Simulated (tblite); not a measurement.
# GFN1-xTB run of CH4AlFO (SMILES FC[O][AlH2])

Aim: the vertical electron affinity of CH4AlFO at GFN1-xTB, from 2 runs. 

The calculation is run with tblite 0.8.0.

30 further runs of the same task are left out: 30 set aside as unsound or not needed.

**1. The system as given**

CH4AlFO: 8 atoms, total charge 0, spin state singlet. As SMILES, `FC[O][AlH2]`. Geometry: a GFN2-xTB relaxation, a rough one for these elements and not checked as a minimum. This is one conformer, not always the lowest.

Bond lengths: F1–C2 1.369 Å, C2–O3 1.364 Å, O3–Al4 1.656 Å, C2–H5 1.100 Å, C2–H6 1.099 Å, Al4–H7 1.530 Å, Al4–H8 1.530 Å. Angles: F1–C2–O3 109.7°, C2–O3–Al4 173.5°, F1–C2–H5 106.3°, F1–C2–H6 106.4°, O3–C2–H5 111.5°, O3–C2–H6 111.4°, O3–Al4–H7 118.8°, O3–Al4–H8 118.5°, H5–C2–H6 111.2°, H7–Al4–H8 122.6°.

**2. Energy and forces at GFN1-xTB**

File job.py:

```python
"""GFN1-xTB energy and gradient with ASE"""
import json
import numpy as np
from ase import Atoms
from tblite.ase import TBLite
from ase.units import kcal, mol as mol_
from ase.units import Debye

atoms = Atoms(
    symbols=["F", "C", "O", "Al", "H", "H", "H", "H"],
    positions=[
        [-1.428780, 1.532330, -0.369720],
        [-0.227580, 1.287830, 0.240380],
        [0.119360, -0.019190, 0.062850],
        [0.381850, -1.623660, -0.249820],
        [-0.366840, 1.527760, 1.304510],
        [0.501510, 1.964460, -0.227950],
        [1.097280, -2.015680, -1.543970],
        [-0.076810, -2.653840, 0.783730],
    ],
)
start = atoms.get_positions()

atoms.calc = TBLite(
    method="GFN1-xTB",
    multiplicity=1,
    accuracy=0.1,
    spin_polarization=1.0,
    verbosity=0,
)
print(f"Potential energy: {atoms.get_potential_energy() / (kcal / mol_):.6f} kcal/mol")
print(f"Dipole: {np.linalg.norm(atoms.get_dipole_moment()) / Debye:.4f} D")
print("Charges:", np.round(atoms.get_charges(), 4))
print("Forces (eV/angstrom):")
for a, F in zip(atoms, atoms.get_forces()):
    print(f"{a.symbol:<2} {F[0]:11.6f} {F[1]:11.6f} {F[2]:11.6f}")
json.dump(dict(energy=atoms.get_potential_energy(), forces=atoms.get_forces().tolist(), dipole=atoms.get_dipole_moment().tolist(), charges=atoms.get_charges().tolist(),
               symbols=atoms.get_chemical_symbols(), start=start.tolist(), final=atoms.positions.tolist()), open("results.json", "w"))
```

Command:

```
$ python job.py
```

Output:

```text
Potential energy: -9701.529353 kcal/mol
Dipole: 1.9862 D
Charges: [-0.2884  0.432  -0.5029  0.5108  0.0259  0.026  -0.1015 -0.102 ]
Forces (eV/angstrom):
F    -0.155012    0.017104   -0.086490
C     0.105361    0.221057    0.124793
O     0.069348    0.182611    0.098938
Al    0.116328   -1.298015   -0.303949
H    -0.065852    0.151227    0.083658
H    -0.000793    0.195944   -0.028812
H    -0.046648    0.261191    0.075997
H    -0.022733    0.268882    0.035866
```

Wall time 0.31 s (1 thread of Intel Xeon at 2.70GHz, shared host).

**3. The doublet anion, same level**

File job.py:

```python
# GFN1-xTB energy and gradient
import json
import numpy as np
from tblite.interface import Calculator

symbols = ["F", "C", "O", "Al", "H", "H", "H", "H"]
numbers = np.array([9, 6, 8, 13, 1, 1, 1, 1])
positions = np.array([  # bohr
    [-2.700003, 2.895684, -0.698670],
    [-0.430064, 2.433646, 0.454252],
    [0.225558, -0.036264, 0.118769],
    [0.721592, -3.068273, -0.472091],
    [-0.693227, 2.887048, 2.465167],
    [0.947717, 3.712291, -0.430763],
    [2.073559, -3.809083, -2.917680],
    [-0.145150, -5.015031, 1.481035],
])

xtb = Calculator("GFN1-xTB", numbers, positions, charge=-1, uhf=1)
xtb.set("accuracy", 0.1)
xtb.add("spin-polarization", 1.0)
sp = xtb.singlepoint()

print(f"total energy: {sp.get('energy'):.8f} Eh")
eps = np.atleast_2d(sp.get("orbital-energies")) * 27.211386
occ = np.atleast_2d(sp.get("orbital-occupations"))
filled = occ.sum(axis=0) if eps.shape[0] == 1 else occ[0]
homo = np.nonzero(filled > 0.5)[0].max()
print(f"HOMO {eps[0, homo]:.4f} eV")
if homo + 1 < eps.shape[1]:
    print(f"LUMO {eps[0, homo + 1]:.4f} eV, gap {eps[0, homo + 1] - eps[0, homo]:.4f} eV")
mu = sp.get("dipole") * 2.541746
print(f"|mu|: {np.linalg.norm(mu):.4f} D, components " + " ".join(f"{c:.4f}" for c in mu))
q = sp.get("charges")
g = sp.get("gradient")
print("atom     charge      dE/dx        dE/dy        dE/dz   (Eh/bohr)")
for i, s in enumerate(symbols):
    print(f"{s:<2}{i + 1:<3} {q[i]:9.4f} {g[i, 0]:12.7f} {g[i, 1]:12.7f} {g[i, 2]:12.7f}")
print(f"gradient norm {np.linalg.norm(g):.6f} Eh/bohr")
out = {k: np.asarray(sp.get(k)).tolist() for k in ("energy", "gradient", "charges", "dipole", "orbital-energies", "orbital-occupations")}
out.update(symbols=symbols, positions=(positions * 0.529177210903).tolist())
json.dump(out, open("results.json", "w"))
```

Command:

```
$ python job.py
```

Output:

```text
------------------------------------------------------------
  cycle        total energy    energy error   density error
------------------------------------------------------------
      1     -15.37103497042  -1.5443841E+01   3.7365976E-01
      2     -15.55149315939  -1.8045819E-01   1.9460514E-01
      3     -15.55454734849  -3.0541891E-03   8.0287655E-02
      4     -15.55530426333  -7.5691484E-04   2.5976713E-02
      5     -15.55760094868  -2.2966853E-03   3.6315789E-03
      6     -15.55760213894  -1.1902593E-06   1.6883184E-03
      7     -15.55760668752  -4.5485818E-06   5.0136675E-04
      8     -15.55760697367  -2.8614759E-07   3.9945554E-04
      9     -15.55760772573  -7.5206346E-07   9.5079774E-05
     10     -15.55760771919   6.5399046E-09   8.9515138E-05
     11     -15.55760775093  -3.1742932E-08   6.8348440E-06
     12     -15.55760775092   1.2098766E-11   4.2658278E-06
     13     -15.55760775095  -3.0642155E-11   2.8654970E-06
     14     -15.55760775098  -2.3080204E-11   3.6580655E-07
------------------------------------------------------------

 total:                                   0.008 sec
total energy: -15.55760775 Eh
HOMO 0.2759 eV
LUMO 1.2569 eV, gap 0.9810 eV
|mu|: 5.9627 D, components 0.2510 5.6941 1.7519
atom     charge      dE/dx        dE/dy        dE/dz   (Eh/bohr)
F 1     -0.3312    0.0171500   -0.0074698    0.0076281
C 2      0.4228   -0.0149039    0.0126888   -0.0047907
O 3     -0.5085    0.0100920   -0.0696946   -0.0143565
Al4      0.0156   -0.0045470    0.0257381    0.0050450
H 5     -0.0552    0.0017244   -0.0068167   -0.0045489
H 6     -0.0537   -0.0009045   -0.0084278    0.0005603
H 7     -0.2447   -0.0318737    0.0121132    0.0597875
H 8     -0.2451    0.0232628    0.0418689   -0.0493248
gradient norm 0.127651 Eh/bohr
```

It took 0.19 s on 1 thread of Intel Xeon at 2.70GHz, shared host.

**4. What came out**

At GFN1-xTB:

| quantity | value |
| --- | --- |
| singlet CH4AlFO: total energy | -15.46037 Eh |
| singlet CH4AlFO: dipole moment | 1.99 D |
| singlet CH4AlFO: largest force on an atom | 1.338 eV/Å |
| doublet anion: total energy | -15.55761 Eh |
| doublet anion: HOMO energy (as the program lists it) | 0.28 eV |
| doublet anion: LUMO energy (as the program lists it) | 1.26 eV |
| doublet anion: largest force on an atom | 3.696 eV/Å |
| vertical electron affinity (to the doublet anion) | 2.646 eV |

**Reading.** The largest force (singlet CH4AlFO) is 1.34 eV/Å: the shape isn't a stationary point for this species at this level. A minimal valence basis can't be trusted even for the sign of an electron affinity. No empirical shift is applied, and without it xTB methods put this difference several eV too high. Mulliken charges (singlet CH4AlFO) run from -0.50 on O3 to +0.51 on Al4. The HOMO (doublet anion) lies at positive energy, 0.28 eV: the electron is unbound at this level or held by a compact basis; values depend on the basis.
